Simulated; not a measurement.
# Ca2AlFeC6N6: from a guess to a relaxed structure, part 2 of 3

Where does this trial cell of Ca2AlFeC6N6 go when cell and atoms are let free?

DFT PBE, scalar-relativistic, plane waves, PAW. The steps go on from the part before.

## 3. Coarse relaxation

Input file input.yaml:

```yaml
crystal:
  lattice:
    - [0.0, 5.075, 5.075]
    - [5.075, 0.0, 5.075]
    - [5.075, 5.075, 0.0]
  atoms:
    - { symbol: Ca, position: [0.25, 0.25, 0.25] }
    - { symbol: Ca, position: [0.75, 0.75, 0.75] }
    - { symbol: Al, position: [0.0, 0.0, 0.0] }
    - { symbol: Fe, position: [0.5, 0.5, 0.5], spin: 4.0 }
    - { symbol: C, position: [0.81527094, 0.18472906, 0.18472906] }
    - { symbol: C, position: [0.18472906, 0.81527094, 0.18472906] }
    - { symbol: C, position: [0.18472906, 0.18472906, 0.81527094] }
    - { symbol: C, position: [0.18472906, 0.81527094, 0.81527094] }
    - { symbol: C, position: [0.81527094, 0.18472906, 0.81527094] }
    - { symbol: C, position: [0.81527094, 0.81527094, 0.18472906] }
    - { symbol: "N", position: [0.7, 0.3, 0.3] }
    - { symbol: "N", position: [0.3, 0.7, 0.3] }
    - { symbol: "N", position: [0.3, 0.3, 0.7] }
    - { symbol: "N", position: [0.3, 0.7, 0.7] }
    - { symbol: "N", position: [0.7, 0.3, 0.7] }
    - { symbol: "N", position: [0.7, 0.7, 0.3] }
basis:
  ecutwfc: 420
kpoints:
  mp_grid: { grid: [4, 4, 4] }
hamiltonian:
  xc: pbe
scf:
  occupations: { method: gaussian, width: 0.1 }
  lower_state_search: "off"
output:
  forces: true
  stress: true
  eigenvalues: true
  populations: true
magnetization:
  spin_polarized: true
relax:
  adjacent_minimum: "off"
  f_tol: 0.04
  max_steps: 70
  cell: { stress_tol: 0.4 }
```

Run with:

```console
> dft run input.yaml --threads 1 --pin off --max-ram 2560MiB --backend cpu --events-out ev --progress --plain --runs-dir out
```

Standard output:

```text
Warning: RAYON_NUM_THREADS=1 ignored (pool sized by the plan → 1); use --threads N
Engine: dft, x86_64-unknown-linux-gnu
Pseudopotentials: kind: paw
Pseudopotential: Ca, paw, valence charge 10, recommended cutoff 420 eV (normal), Ca.paw
Pseudopotential: Al, paw, valence charge 3, recommended cutoff 420 eV (normal), Al.paw
Pseudopotential: Fe, paw, valence charge 16, recommended cutoff 420 eV (normal), Fe.paw
Pseudopotential: C, paw, valence charge 4, recommended cutoff 420 eV (normal), C.paw
Pseudopotential: N, paw, valence charge 5, recommended cutoff 420 eV (normal), N.paw
Functional definition: PBE
  parameter kappa = 0.804
  parameter beta = 0.06672455060314922
  exchange = pbe_x(kappa = kappa, mu = beta*pi^2/3)
  correlation = pbe_c(beta = beta)
Crystal: 16 atoms, lattice volume = 261.420 Å³
Basis set: ecut = 420 eV, 5029 PW (Γ), exchange–correlation on 96×96×96 points (8 copies of the dense FFT grid, shifted against one another)
Bands: 65, of which v1, the nominal top of the filled ones, is band 47 counted from 1 (46 counted from 0)
Symmetry: 48 space group operations
Space group: Fm-3m (ITA 225), of the structure as read, at distance tolerance 6.4e-5 Å
Magnetic group: BNS 225.116 (UNI 1618), of the structure as read, at distance tolerance 6.4e-5 Å
k-points: 8 of 64
Non-local potential: Ca, projectors of the file, l = 0: 3, l = 1: 2, l = 2: 2
Non-local potential: Al, projectors of the file, l = 0: 2, l = 1: 2, l = 2: 1
Non-local potential: Fe, projectors of the file, l = 0: 3, l = 1: 2, l = 2: 3, l = 3: 1
Non-local potential: C, projectors of the file, l = 0: 2, l = 1: 2, l = 2: 1
Non-local potential: N, projectors of the file, l = 0: 2, l = 1: 2, l = 2: 1
PAW form: soft (Blöchl's): semilocal exchange-correlation on the pseudo side does not see the compensation charge
PAW one-centre angular grid: Ca, 110 points (default); XC on 64 Gauss nodes
PAW one-centre angular grid: Al, 110 points (default); XC on 64 Gauss nodes
PAW one-centre angular grid: Fe, 590 points (default); XC on 64 Gauss nodes
PAW one-centre angular grid: C, 110 points (default); XC on 64 Gauss nodes
PAW one-centre angular grid: N, 110 points (default); XC on 64 Gauss nodes
Initial density: superposition of atomic densities (chi_scale 0.1, normalization cell, long waves kept (reshape's long-wave potential 0.07 eV rms))
Starting moments: Σ|m| = 4 μB on 1 of 16 sites
Initial wavefunctions: pseudopotential atomic-orbital guess
Functional: x = pbe(κ = 0.804, μ = 0.2195149727645171), c = pbe(β = 0.06672455060314922)
SCF iter   1: F=—  HF=-12465.293059 eV  |F-HF|=—  |Δ(HF+E_count)|=         —  Δρ=9.51e-2 (↑5.18e-2 ↓9.51e-2)  dr2=5.13e1  dr2_m=2.88e0  M=2.713 μB ∫|m|=2.851 μB  β_m=0.30  ethr=3.10e-3  ⟨swp⟩=10.8  Hψ=5619  notcnv=0
preconditioner: auto → Resta (q_TF=auto, 2.297 Å⁻¹)  ε∞=5.9  [insulator: Δε(μ)=0.120 eV  Ē_g=7.825 eV  σ=0.100 eV  W_gap=0.51  n_scr=58 (ndim 8)  ℏωp=17.3 eV  f_vac=0.000  D(μ)=9.22/eV (n_scr^D=64)  ε∞_Penn≈5.9]
spin=Collinear: Resta preconditioning applied to the charge; magnetization (m = ρ↑ − ρ↓) channel mixes plain (no charge-response kernel on spin).
SCF iter   2: F=—  HF=-12462.966687 eV  |F-HF|=—  |Δ(HF+E_count)|=    2.33e0  Δρ=1.51e-1 (↑1.51e-1 ↓6.36e-2)  dr2=1.47e2  dr2_m=5.80e0  M=1.824 μB ∫|m|=2.797 μB  β_m=0.30  ethr=3.10e-3  ⟨swp⟩=3.4  Hψ=2405  notcnv=0  defer=66
preconditioner: auto → Kerker (q_TF=auto, 2.297 Å⁻¹)  [metal: Δε(μ)=0.011 eV  Ē_g=7.451 eV  σ=0.100 eV  W_gap=0.06  n_scr=58 (ndim 8)  ℏωp=17.3 eV  f_vac=0.000  D(μ)=33.79/eV (n_scr^D=530)]
spin=Collinear: Kerker preconditioning applied to the charge; magnetization (m = ρ↑ − ρ↓) channel mixes plain (no charge-response kernel on spin).
SCF iter   3: F=—  HF=-12458.995625 eV  |F-HF|=—  |Δ(HF+E_count)|=    3.97e0  Δρ=7.53e-2 (↑3.11e-2 ↓7.53e-2)  dr2=2.82e1  dr2_m=2.34e0  M=2.463 μB ∫|m|=2.772 μB  β_m=0.30  ethr=3.10e-3  ⟨swp⟩=2.9  Hψ=2333  notcnv=0  defer=48
Mixer restart at iter 3: flushing history
spin-set hold released at iteration 3 (the charge has settled, or the pull on large starting moments outlasts its swing): the magnetisation degrees of freedom join the quasi-Newton model from the next iteration; the mixer history was flushed
SCF iter   4: F=—  HF=-12457.936603 eV  |F-HF|=—  |Δ(HF+E_count)|=    1.06e0  Δρ=1.18e-1 (↑1.18e-1 ↓5.30e-2)  dr2=9.02e1  dr2_m=3.09e0  M=1.907 μB ∫|m|=2.814 μB  β_m=0.16  ethr=3.10e-3  ⟨swp⟩=2.8  Hψ=2235  notcnv=0  defer=93  recentre
SCF iter   5: F=—  HF=-12457.523415 eV  |F-HF|=—  |Δ(HF+E_count)|=   4.13e-1  Δρ=6.09e-2 (↑2.67e-2 ↓6.09e-2)  dr2=2.15e1  dr2_m=1.33e0  M=2.419 μB ∫|m|=2.802 μB  β_m=0.04  ethr=3.10e-3  ⟨swp⟩=2.0  Hψ=2164  notcnv=0  defer=58
SCF iter   6: F=—  HF=-12456.244053 eV  |F-HF|=—  |Δ(HF+E_count)|=    1.28e0  Δρ=3.75e-2 (↑2.16e-2 ↓3.75e-2)  dr2=1.02e1  dr2_m=5.45e-1  M=2.309 μB ∫|m|=3.107 μB  β_m=0.06  ethr=3.10e-3  ⟨swp⟩=2.0  Hψ=1354  notcnv=0  defer=82
SCF iter   7: F=—  HF=-12455.032792 eV  |F-HF|=—  |Δ(HF+E_count)|=    1.21e0  Δρ=1.50e-2 (↑1.48e-2 ↓1.50e-2)  dr2=3.10e0  dr2_m=9.65e-2  M=2.108 μB ∫|m|=3.238 μB  β_m=0.16  ethr=3.10e-3  ⟨swp⟩=2.7  Hψ=1563  notcnv=0  defer=96
SCF iter   8: F=—  HF=-12454.540745 eV  |F-HF|=—  |Δ(HF+E_count)|=   4.92e-1  Δρ=2.10e-2 (↑2.10e-2 ↓1.10e-2)  dr2=4.57e0  dr2_m=1.14e-1  M=2.041 μB ∫|m|=2.690 μB  β_m=0.22  ethr=3.10e-3  ⟨swp⟩=3.3  Hψ=1897  notcnv=0  defer=102
SCF iter   9: F=—  HF=-12454.544385 eV  |F-HF|=—  |Δ(HF+E_count)|=   3.64e-3  Δρ=2.62e-2 (↑2.62e-2 ↓1.01e-2)  dr2=5.40e0  dr2_m=2.08e-1  M=2.041 μB ∫|m|=2.564 μB  β_m=0.20  ethr=3.10e-3  ⟨swp⟩=1.4  Hψ=1061  notcnv=0  defer=101
SCF iter  10: F=—  HF=-12454.527031 eV  |F-HF|=—  |Δ(HF+E_count)|=   1.74e-2  Δρ=3.13e-2 (↑3.13e-2 ↓7.79e-3)  dr2=5.55e0  dr2_m=3.79e-1  M=2.053 μB ∫|m|=2.457 μB  β_m=0.21  ethr=3.10e-3  ⟨swp⟩=1.9  Hψ=985  notcnv=0  defer=101
SCF iter  11: F=—  HF=-12454.506218 eV  |F-HF|=—  |Δ(HF+E_count)|=   2.08e-2  Δρ=3.10e-2 (↑3.10e-2 ↓6.62e-3)  dr2=5.24e0  dr2_m=4.07e-1  M=2.057 μB ∫|m|=2.451 μB  β_m=0.07  ethr=3.10e-3  ⟨swp⟩=1.0  Hψ=1104  notcnv=0  defer=101
SCF iter  12: F=—  HF=-12454.372785 eV  |F-HF|=—  |Δ(HF+E_count)|=   1.33e-1  Δρ=6.96e-3 (↑6.96e-3 ↓5.68e-3)  dr2=2.68e-1  dr2_m=1.10e-2  M=1.584 μB ∫|m|=2.134 μB  β_m=0.18  ethr=3.10e-3  ⟨swp⟩=2.3  Hψ=1167  notcnv=0  defer=101
SCF iter  13: F=—  HF=-12454.383314 eV  |F-HF|=—  |Δ(HF+E_count)|=   1.05e-2  Δρ=2.29e-2 (↑2.29e-2 ↓2.97e-3)  dr2=2.23e0  dr2_m=3.10e-1  M=1.963 μB ∫|m|=2.323 μB  β_m=0.18  ethr=2.88e-4  ⟨swp⟩=2.2  Hψ=1918  notcnv=0  defer=92
SCF iter  14: F=—  HF=-12454.339124 eV  |F-HF|=—  |Δ(HF+E_count)|=   4.42e-2  Δρ=1.23e-2 (↑1.23e-2 ↓1.37e-3)  dr2=5.44e-1  dr2_m=1.02e-1  M=1.854 μB ∫|m|=2.241 μB  β_m=0.18  ethr=2.88e-4  ⟨swp⟩=2.1  Hψ=1105  notcnv=0  defer=92
SCF iter  15: F=—  HF=-12454.341752 eV  |F-HF|=—  |Δ(HF+E_count)|=   2.63e-3  Δρ=1.30e-2 (↑1.30e-2 ↓9.62e-4)  dr2=6.11e-1  dr2_m=9.87e-2  M=1.913 μB ∫|m|=2.342 μB  β_m=0.20  ethr=2.88e-4  ⟨swp⟩=1.0  Hψ=943  notcnv=0  defer=92
SCF iter  16: F=—  HF=-12454.335338 eV  |F-HF|=—  |Δ(HF+E_count)|=   6.41e-3  Δρ=4.93e-3 (↑4.93e-3 ↓8.16e-4)  dr2=6.95e-2  dr2_m=1.64e-2  M=1.844 μB ∫|m|=2.370 μB  β_m=0.60  ethr=2.88e-4  ⟨swp⟩=1.6  Hψ=1016  notcnv=0  defer=92
SCF iter  17: F=—  HF=-12454.339800 eV  |F-HF|=—  |Δ(HF+E_count)|=   4.46e-3  Δρ=5.58e-3 (↑5.58e-3 ↓6.91e-4)  dr2=1.06e-1  dr2_m=1.91e-2  M=1.915 μB ∫|m|=2.461 μB  β_m=0.80  ethr=7.48e-5  ⟨swp⟩=1.2  Hψ=1030  notcnv=0  defer=83
SCF iter  18: F=—  HF=-12454.342227 eV  |F-HF|=—  |Δ(HF+E_count)|=   2.43e-3  Δρ=4.85e-3 (↑4.85e-3 ↓6.42e-4)  dr2=9.55e-2  dr2_m=1.16e-2  M=2.017 μB ∫|m|=2.587 μB  β_m=0.90  ethr=7.48e-5  ⟨swp⟩=1.6  Hψ=961  notcnv=0  defer=83
SCF iter  19: F=—  HF=-12454.341881 eV  |F-HF|=—  |Δ(HF+E_count)|=   3.47e-4  Δρ=1.91e-3 (↑1.91e-3 ↓9.76e-4)  dr2=2.31e-2  dr2_m=7.06e-4  M=2.067 μB ∫|m|=2.673 μB  β_m=0.83  ethr=7.48e-5  ⟨swp⟩=1.6  Hψ=1081  notcnv=0  defer=80
SCF iter  20: F=—  HF=-12454.340924 eV  |F-HF|=—  |Δ(HF+E_count)|=   9.57e-4  Δρ=7.26e-4 (↑7.26e-4 ↓1.43e-4)  dr2=1.63e-3  dr2_m=3.44e-4  M=2.011 μB ∫|m|=2.604 μB  β_m=0.92  ethr=2.48e-5  ⟨swp⟩=2.4  Hψ=1315  notcnv=0  defer=80
SCF iter  21: F=—  HF=-12454.340911 eV  |F-HF|=—  |Δ(HF+E_count)|=   1.31e-5  Δρ=1.47e-4 (↑1.47e-4 ↓3.52e-5)  dr2=7.64e-5  dr2_m=1.45e-5  M=2.023 μB ∫|m|=2.624 μB  β_m=0.96  ethr=1.75e-6  ⟨swp⟩=1.9  Hψ=1203  notcnv=0  defer=79
SCF iter  22: F=—  HF=-12454.340818 eV  |F-HF|=—  |Δ(HF+E_count)|=   9.31e-5  Δρ=3.01e-4 (↑3.01e-4 ↓7.55e-5)  dr2=4.57e-4  dr2_m=3.40e-5  M=2.014 μB ∫|m|=2.620 μB  β_m=0.96  ethr=8.22e-8  ⟨swp⟩=2.0  Hψ=1506  notcnv=0  defer=79
SCF iter  23: F=—  HF=-12454.340815 eV  |F-HF|=—  |Δ(HF+E_count)|=   2.70e-6  Δρ=1.80e-4 (↑1.80e-4 ↓4.51e-5)  dr2=1.64e-4  dr2_m=1.15e-5  M=2.020 μB ∫|m|=2.624 μB  β_m=0.75  ethr=8.22e-8  ⟨swp⟩=2.0  Hψ=1141  notcnv=0  defer=79
SCF iter  24: F=—  HF=-12454.340812 eV  |F-HF|=—  |Δ(HF+E_count)|=   2.56e-6  Δρ=7.25e-5 (↑7.25e-5 ↓1.56e-5)  dr2=2.51e-5  dr2_m=2.03e-6  M=2.017 μB ∫|m|=2.621 μB  β_m=0.88  ethr=8.22e-8  ⟨swp⟩=1.0  Hψ=960  notcnv=0  defer=79
SCF iter  25: F=—  HF=-12454.340812 eV  |F-HF|=—  |Δ(HF+E_count)|=   3.39e-7  Δρ=1.06e-5 (↑1.06e-5 ↓4.77e-6)  dr2=7.46e-7  dr2_m=2.67e-8  M=2.015 μB ∫|m|=2.620 μB  β_m=0.94  ethr=2.70e-8  ⟨swp⟩=1.0  Hψ=960  notcnv=0  defer=79
SCF iter  26: F=—  HF=-12454.340812 eV  |F-HF|=—  |Δ(HF+E_count)|=   5.91e-8  Δρ=5.37e-6 (↑5.37e-6 ↓3.00e-6)  dr2=2.12e-7  dr2_m=5.07e-9  M=2.015 μB ∫|m|=2.619 μB  β_m=0.71  ethr=8.02e-10  ⟨swp⟩=1.9  Hψ=1036  notcnv=0  defer=79
SCF iter  27: F=-12454.340812 eV  HF=-12454.340812 eV  |F-HF|=1.67e-10  |Δ(HF+E_count)|=   2.69e-9  Δρ=4.11e-7 (↑4.11e-7 ↓3.61e-7)  dr2=1.01e-9  dr2_m=5.48e-11  M=2.014 μB ∫|m|=2.619 μB  ethr=1.08e-10  ⟨swp⟩=14.9  Hψ=4478  notcnv=0
SCF 1 converged in 27 iterations: F = -12454.340812 eV  dr2 = 1.01e-9
relax step   1: F+E_penalty+E_count = -12454.34081214 eV  Δ(F+E_penalty+E_count) = +0.000e0 eV  max|allowed force component| = 1.716e0 eV/Å  Δτ_max = 0.0000 Å  P = +7.990 GPa  Ω = 261.420 Å³  (27 SCF iters, dr2 threshold 1.00e-7 eV, accepted)
[... from here on, the SCF cycles and remarks between the steps are left out ...]
relax step   2: F+E_penalty+E_count = -12455.51915637 eV  Δ(F+E_penalty+E_count) = -1.178e0 eV  max|allowed force component| = 1.603e0 eV/Å  Δτ_max = 0.0571 Å  P = +2.238 GPa  Ω = 272.581 Å³  energy of the carried Pulay correction = -2.343e-2 eV  (16 SCF iters, dr2 threshold 1.60e-6 eV, accepted)
relax step   3: F+E_penalty+E_count = -12456.08576007 eV  Δ(F+E_penalty+E_count) = -5.666e-1 eV  max|allowed force component| = 3.970e-1 eV/Å  Δτ_max = 0.0797 Å  P = -0.200 GPa  Ω = 277.615 Å³  energy of the carried Pulay correction = -3.368e-2 eV  (15 SCF iters, dr2 threshold 1.60e-6 eV, accepted)
relax step   4: F+E_penalty+E_count = -12456.22305820 eV  Δ(F+E_penalty+E_count) = -1.373e-1 eV  max|allowed force component| = 2.345e-1 eV/Å  Δτ_max = 0.0466 Å  P = -0.067 GPa  Ω = 272.674 Å³  energy of the carried Pulay correction = -2.362e-2 eV  (20 SCF iters, dr2 threshold 1.60e-6 eV, accepted)
relax step   5: F+E_penalty+E_count = -12456.20481194 eV  Δ(F+E_penalty+E_count) = +1.825e-2 eV  max|allowed force component| = 3.703e-1 eV/Å  Δτ_max = 0.0235 Å  P = +0.778 GPa  Ω = 268.743 Å³  energy of the carried Pulay correction = -1.548e-2 eV  (10 SCF iters, dr2 threshold 1.60e-6 eV, rejected (line search))
relax step   6: F+E_penalty+E_count = -12456.22822101 eV  Δ(F+E_penalty+E_count) = -5.163e-3 eV  max|allowed force component| = 2.113e-2 eV/Å  Δτ_max = 0.0055 Å  P = -0.026 GPa  Ω = 271.822 Å³  energy of the carried Pulay correction = -2.187e-2 eV  (11 SCF iters, accepted)
relax step   7: F+E_penalty+E_count = -12456.25680985 eV  Δ(F+E_penalty+E_count) = -2.859e-2 eV  max|allowed force component| = 2.130e-2 eV/Å  Δτ_max = 0.0000 Å  P = +0.128 GPa  Ω = 271.822 Å³  stress off target by 1.28e-1 GPa  SCF on the basis re-selected at this cell (its energy is not comparable with the rows above)  (10 SCF iters)
basis re-selected at this cell: Δ(F+E_penalty+E_count) = -2.859e-2 eV, ΔP = +0.154 GPa vs the last step (what re-selecting the basis moved, of the pressure what is left beyond the Pulay correction that the steps carried, after the strain that the cell walked since its last selection, with what the two solves' SCF thresholds leave and, on support functions, any second-order correction that the steps lacked; it is no measure of the basis error at this ecutwfc). The dense FFT grid was sized anew with the basis: this SCF ran on 50×50×50 points, the steps before it on 48×48×48, so part of this shift can come from that change (see relax.cell in the input reference). This SCF's stress stands 1.28e-1 GPa from its target on what of the cell is left free (relax.cell.stress_tol is 4.00e-1 GPa) and its largest allowed force component is 2.13e-2 eV/Å (relax.f_tol is 4.00e-2 eV/Å): within both
SCF converged after 10 iterations
Magnetization: 1.0033 μB (47.0017 up, 45.9983 down)
Absolute magnetization: 1.0355 μB (∫|ρ↑−ρ↓|, with the PAW one-centre terms)
Spin contamination: 0.0023 ħ² per cell (⟨S²⟩ above its minimum at these occupations)
Per-site moments (μB) at R_I (Å): [(0.11135727562827015, 1.5131349763435393), (0.11135727562826991, 1.5131349763435393), (0.0047080309467717124, 0.8589643321592888), (0.07290594251212329, 0.7752310689313197), (-0.0003346511426358081, 0.4866497307749963), (-0.0003346511426357868, 0.4866497307749963), (-0.0003346511426358069, 0.4866497307749963), (-0.00033465114263580306, 0.4866497307749973), (-0.00033465114263578675, 0.4866497307749973), (-0.0003346511426358245, 0.4866497307749963), (0.0247329197940112, 0.4866497307749963), (0.02473291979401121, 0.4866497307749963), (0.02473291979401121, 0.4866497307749963), (0.024732919794011328, 0.4866497307749973), (0.024732919794011345, 0.4866497307749973), (0.024732919794011213, 0.4866497307749963)]
Free energy (F): -12456.256810 eV
Harris-Foulkes:  -12456.256810 eV  (|F-HF|=6.73e-11)
Internal energy: -12456.199054 eV  (E = F + TS)
E sigma→0 (E₀):  -12456.227932 eV
Entropy (-TS):   -0.057756 eV (-3.610 meV/atom)
Fermi energy:    6.181181 eV
--- Per-component energies (eV) ---
  E_band       = -1043.154263
  E_kinetic    = 2214.001628
  E_local      = -9595.982875  (includes V_loc(G=0)·N_el)
  E_nonlocal   = 799.257260
  E_hartree    = 3713.205144
  E_xc         = -1062.403009
  E_vxc        = -1312.584043  (∫ρ·V_xc dr)
  E_paw        = -4902.395421  (= ΣΔE_a)
  E_vpaw       = -574.256532  (= ΣTr[D̂ρ^β])
  E_aug_tail   = 0.001237  (compensation charges beyond the density's cutoff)
  E_ewald      = -3621.883018
  E_smearing   = -0.057756  (= −TS)
  E_closure    = 0.000000  (closes the sum)
  Σ components = -12456.256810   (vs F -12456.256810, Δ=0.00e0)
--- Forces (eV/Å), atoms counted from 1 ---
  atom   1  Ca     0.00000000     0.00000000     0.00000000
  atom   2  Ca    -0.00000000    -0.00000000    -0.00000000
  atom   3  Al    -0.00000000     0.00000000     0.00000000
  atom   4  Fe     0.00000000     0.00000000     0.00000000
  atom   5  C     -0.01716408    -0.00000000    -0.00000000
  atom   6  C     -0.00000000    -0.01716408    -0.00000000
  atom   7  C     -0.00000000    -0.00000000    -0.01716408
  atom   8  C      0.01716408     0.00000000     0.00000000
  atom   9  C      0.00000000     0.01716408     0.00000000
  atom  10  C      0.00000000     0.00000000     0.01716408
  atom  11  N      0.02130195     0.00000000     0.00000000
  atom  12  N      0.00000000     0.02130195     0.00000000
  atom  13  N      0.00000000     0.00000000     0.02130195
  atom  14  N     -0.02130195    -0.00000000    -0.00000000
  atom  15  N     -0.00000000    -0.02130195    -0.00000000
  atom  16  N     -0.00000000    -0.00000000    -0.02130195
  max |Σ_I F_I| component: 9.54e-18 eV/Å
--- Stress (GPa, compression-positive) ---
        0.127615       0.000000       0.000000
        0.000000       0.127615       0.000000
        0.000000       0.000000       0.127615
  P = ⅓ Tr σ = 0.1276 GPa (1.276 kbar)
--- Band table (eV; the first three rows and the last of 16) ---
  k-point 0 ↑: bands = ["-83.0402", "-49.1116", "-49.1116", "-49.1116", "-38.3172", "-38.3170", "-19.2507", "-19.2507", "-19.2507", "-19.2487", "-19.2487", "-19.2487", "-14.4646", "-14.0650", "-14.0650", "-14.0650", "-13.9578", "-13.9578", "-6.1323", "-3.8633", "-3.7656", "-3.7656", "-3.7656", "-3.5577", "-3.5577", "-1.6873", "-1.6873", "-1.6873", "-0.9298", "-0.9298", "-0.9298", "-0.0902", "-0.0902", "-0.0902", "-0.0635", "-0.0635", "-0.0635", "0.5778", "0.5778", "0.6083", "0.6083", "0.6083", "2.8959", "2.8959", "2.8959", "4.7326", "6.2765", "6.2765", "6.2904", "6.2904", "6.2904", "6.3891", "6.6358", "6.6358", "6.6358", "6.7682", "6.7682", "7.2618", "7.2618", "7.4604", "7.4604", "7.4604", "8.0622", "8.0622", "8.0622"]
[... 3 lines left out ...]
--- Relaxed structure (6 steps of the walk, 5 accepted, 1 SCFs on fresh bases) ---
  F+E_penalty+E_count = -12456.25680985 eV   max|allowed force component| = 2.130e-2 eV/Å   (the final SCF, on the basis selected at the relaxed cell)
  cell:  # Å, volume = 271.8223 Å³
    - [4.934549353107322e-33, 5.14144274391662, 5.14144274391662]
    - [5.14144274391662, 7.039823721659857e-33, 5.14144274391662]
    - [5.14144274391662, 5.14144274391662, 1.159222017230001e-32]
  atoms:
    - { symbol: Ca, position: [0.25, 0.25, 0.25] }
    - { symbol: Ca, position: [0.75, 0.75, 0.75] }
    - { symbol: Al, position: [1.1109066594925348e-18, 1.068179480281462e-20, -7.690892258025238e-19] }
    - { symbol: Fe, position: [0.5, 0.5, 0.5] }
    - { symbol: C, position: [0.7974948007156706, 0.20250519928432942, 0.20250519928432942] }
    - { symbol: C, position: [0.20250519928432942, 0.7974948007156706, 0.20250519928432942] }
    - { symbol: C, position: [0.20250519928432945, 0.20250519928432945, 0.7974948007156706] }
    - { symbol: C, position: [0.20250519928432953, 0.7974948007156705, 0.7974948007156706] }
    - { symbol: C, position: [0.7974948007156705, 0.20250519928432953, 0.7974948007156706] }
    - { symbol: C, position: [0.7974948007156705, 0.7974948007156705, 0.20250519928432953] }
    - { symbol: N, position: [0.6827646576554571, 0.3172353423445428, 0.3172353423445428] }
    - { symbol: N, position: [0.3172353423445428, 0.6827646576554571, 0.3172353423445428] }
    - { symbol: N, position: [0.3172353423445428, 0.3172353423445428, 0.6827646576554571] }
    - { symbol: N, position: [0.31723534234454287, 0.682764657655457, 0.6827646576554569] }
    - { symbol: N, position: [0.682764657655457, 0.31723534234454287, 0.6827646576554569] }
    - { symbol: N, position: [0.682764657655457, 0.682764657655457, 0.31723534234454287] }
--- Löwdin populations: 16 sites ---
  site symbol       q [e]    m [muB]
     0     Ca      8.9434     0.1417
     1     Ca      8.9434     0.1417
     2     Al      2.4633     0.0094
     3     Fe     15.3286     0.0611
     4      C      4.1993     0.0220
     5      C      4.1993     0.0220
     6      C      4.1993     0.0220
     7      C      4.1993     0.0220
     8      C      4.1993     0.0220
     9      C      4.1993     0.0220
    10      N      5.2074     0.0592
    11      N      5.2074     0.0592
    12      N      5.2074     0.0592
    13      N      5.2074     0.0592
    14      N      5.2074     0.0592
    15      N      5.2074     0.0592
  spilling = 0.009473 (of n_electrons = 93.000000)
```

Run time: 94 s. Hardware: 1 thread of Intel Xeon 6975P-C (Granite Rapids), shared host; peak memory 0.76 GiB.

The steps of the relaxation:

| step | energy from step 1 (eV/cell) | largest force component (eV/Å) | pressure (GPa) | volume (Å³) |
| --- | --- | --- | --- | --- |
| 1 | 0.0000 | 1.7162 | 7.99 | 261.42 |
| 2 | -1.1783 | 1.6029 | 2.24 | 272.58 |
| 3 | -1.7449 | 0.3970 | -0.20 | 277.62 |
| 4 | -1.8822 | 0.2345 | -0.07 | 272.67 |
| 5 | -1.8640 | 0.3703 | 0.78 | 268.74 |
| 6 | -1.8874 | 0.0211 | -0.03 | 271.82 |
| 7 | -1.9160 | 0.0213 | 0.13 | 271.82 |

Step 1 is the start. Step 7 repeats the geometry before it on a plane-wave basis chosen anew for that cell, so its energy need not be comparable with the rows above. Step 5 was tried and not accepted.

|  | before | after | change |
| --- | --- | --- | --- |
| a (Å) | 7.177 | 7.271 | +1.3 % |
| b (Å) | 7.177 | 7.271 | +1.3 % |
| c (Å) | 7.177 | 7.271 | +1.3 % |
| volume (Å³/atom) | 16.34 | 16.99 | +4.0 % |
| shortest distance (Å) | 1.170 | 1.180 | +0.8 % |
| space group (0.01 Å) | Fm-3m | Fm-3m | same |

Forces and stress were held to the start's 48 operations: a distortion of lower symmetry was not tested.

Site by site:

| atom | moment in the atom's sphere (μB) | Löwdin electrons |
| --- | --- | --- |
| Ca1 | 0.11 | 8.94 |
| Ca2 | 0.11 | 8.94 |
| Al3 | 0.00 | 2.46 |
| Fe4 | 0.07 | 15.33 |
| C5 | 0.00 | 4.20 |
| C6 | 0.00 | 4.20 |
| C7 | 0.00 | 4.20 |
| C8 | 0.00 | 4.20 |
| C9 | 0.00 | 4.20 |
| C10 | 0.00 | 4.20 |
| N11 | 0.02 | 5.21 |
| N12 | 0.02 | 5.21 |
| N13 | 0.02 | 5.21 |
| N14 | 0.02 | 5.21 |
| N15 | 0.02 | 5.21 |
| N16 | 0.02 | 5.21 |

The Löwdin counts miss 0.88 of the 93 electrons, which the atomic orbitals do not span, so they are no charges.

(Continued in part 3 of 3.)
